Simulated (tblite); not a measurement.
**SbF3 (SMILES [F][Sb]([F])[F]): IPEA1-xTB (ALPB dmf)**

What is the vertical ionisation energy of SbF3 at IPEA1-xTB (ALPB dmf)? 

The results are computed with tblite 0.8.0.

5 further runs of the same task are left out: 1 that didn't finish, 4 set aside as unsound or not needed.

## (1) The molecule

SbF3 has 4 atoms, charge 0, and is taken as a singlet. SMILES: `[F][Sb]([F])[F]`. Geometry: a GFN2-xTB relaxation, a rough one for these elements and not checked as a minimum.

Bond lengths: Sb1–F2 1.950 Å, Sb1–F3 1.950 Å, Sb1–F4 1.951 Å. Angles: F2–Sb1–F3 88.2°, F2–Sb1–F4 88.1°, F3–Sb1–F4 88.0°.

## (2) The energy at IPEA1-xTB (ALPB dmf)

job.py

```python
import json
import numpy as np
from tblite.interface import Calculator

symbols = ["Sb", "F", "F", "F"]
numbers = np.array([51, 9, 9, 9])
positions = np.array([
    [-0.004270, 0.005580, 0.872110],
    [1.568300, -0.029050, -0.280230],
    [-0.758980, 1.366260, -0.304070],
    [-0.805050, -1.342800, -0.287810],
]) / 0.5291772

tb = Calculator("IPEA1-xTB", numbers, positions, charge=0, uhf=0)
tb.set("verbosity", 0)
tb.add("alpb-solvation", "dmf")
result = tb.singlepoint()

print(f"E(total): {result.get('energy') * 2625.4996:.8f} kJ/mol")
eps = np.atleast_2d(result.get("orbital-energies")) * 27.211386
occ = np.atleast_2d(result.get("orbital-occupations"))
filled = occ.sum(axis=0) if eps.shape[0] == 1 else occ[0]
homo = np.nonzero(filled > 0.5)[0].max()
print(f"HOMO {eps[0, homo]:.4f} eV")
if homo + 1 < eps.shape[1]:
    print(f"LUMO {eps[0, homo + 1]:.4f} eV, gap {eps[0, homo + 1] - eps[0, homo]:.4f} eV")
mu = result.get("dipole") * 2.541746
print(f"Dipole moment: {np.linalg.norm(mu):.4f} D, components " + " ".join(f"{c:.4f}" for c in mu))
q = result.get("charges")
print("Charges:", " ".join(f"{s}{i + 1}={c:+.4f}" for i, (s, c) in enumerate(zip(symbols, q))))
out = {k: np.asarray(result.get(k)).tolist() for k in ("energy", "gradient", "charges", "dipole", "orbital-energies", "orbital-occupations")}
out.update(symbols=symbols, positions=(positions * 0.529177210903).tolist())
json.dump(out, open("results.json", "w"))
```

Command:

```bash
python job.py
```

Log:

```text
E(total): -49075.30105049 kJ/mol
HOMO -14.6136 eV
LUMO -8.6619 eV, gap 5.9517 eV
Dipole moment: 6.4959 D, components -0.0266 0.0423 6.4957
Charges: Sb1=+0.8405 F2=-0.2800 F3=-0.2802 F4=-0.2803
```

It took 0.2 s on 1 thread of Arm Neoverse N1, shared host.

## (3) The doublet cation

job.py

```python
import json
import numpy as np
from tblite.interface import Calculator
from tblite.interface import symbols_to_numbers

geometry = """
Sb    -0.004270     0.005580     0.872110
F      1.568300    -0.029050    -0.280230
F     -0.758980     1.366260    -0.304070
F     -0.805050    -1.342800    -0.287810
"""
lines = [l.split() for l in geometry.strip().splitlines()]
symbols = [l[0] for l in lines]
numbers = np.array(symbols_to_numbers(symbols))
positions = np.array([l[1:4] for l in lines], float) / 0.52917721

calc = Calculator("IPEA1-xTB", numbers, positions, charge=1, uhf=1)
calc.set("verbosity", 0)
calc.add("alpb-solvation", "dmf")
result = calc.singlepoint()

print(f"Energy: {result.get('energy'):.8f} Eh")
eps = np.atleast_2d(result.get("orbital-energies")) * 27.211386
occ = np.atleast_2d(result.get("orbital-occupations"))
filled = occ.sum(axis=0) if eps.shape[0] == 1 else occ[0]
homo = np.nonzero(filled > 0.5)[0].max()
print(f"HOMO {eps[0, homo]:.4f} eV")
if homo + 1 < eps.shape[1]:
    print(f"LUMO {eps[0, homo + 1]:.4f} eV, gap {eps[0, homo + 1] - eps[0, homo]:.4f} eV")
mu = result.get("dipole") * 2.541746
print(f"|mu|: {np.linalg.norm(mu):.4f} D, components " + " ".join(f"{c:.4f}" for c in mu))
q = result.get("charges")
print("Charges:", " ".join(f"{s}{i + 1}={c:+.4f}" for i, (s, c) in enumerate(zip(symbols, q))))
out = {k: np.asarray(result.get(k)).tolist() for k in ("energy", "gradient", "charges", "dipole", "orbital-energies", "orbital-occupations")}
out.update(symbols=symbols, positions=(positions * 0.529177210903).tolist())
json.dump(out, open("results.json", "w"))
```

Command:

```bash
python job.py
```

Log:

```text
Energy: -18.10770497 Eh
HOMO -17.2115 eV
LUMO -10.9556 eV, gap 6.2559 eV
|mu|: 7.5543 D, components -0.0333 0.0489 7.5541
Charges: Sb1=+1.1776 F2=-0.0591 F3=-0.0593 F4=-0.0593
```

Run time: 0.2 s. Hardware: 1 thread of Arm Neoverse N1, shared host.

## (4) Results

Level: IPEA1-xTB (ALPB dmf).

| quantity | value |
| --- | --- |
| singlet SbF3: total energy | -18.69180 Eh |
| singlet SbF3: dipole moment | 6.50 D |
| singlet SbF3: HOMO energy | -14.61 eV |
| singlet SbF3: LUMO energy | -8.66 eV |
| singlet SbF3: HOMO–LUMO gap | 5.95 eV |
| singlet SbF3: largest force on an atom | 0.798 eV/Å |
| doublet cation: total energy | -18.10770 Eh |
| doublet cation: HOMO energy (as the program lists it) | -17.21 eV |
| doublet cation: LUMO energy (as the program lists it) | -10.96 eV |
| doublet cation: largest force on an atom | 1.102 eV/Å |
| vertical ionisation energy (to the doublet cation) | 15.894 eV |

Removing an electron at fixed nuclei costs 15.89 eV (1534 kJ/mol). The largest force (singlet SbF3) is 0.80 eV/Å: the shape isn't a stationary point for this species at this level. The continuum is in equilibrium with both charges, so this lies below a true vertical value in solution, where the slow polarisation stays frozen. No empirical shift is applied, and without it xTB methods put this difference several eV too high. Mulliken charges (singlet SbF3) run from -0.28 on F4 to +0.84 on Sb1.
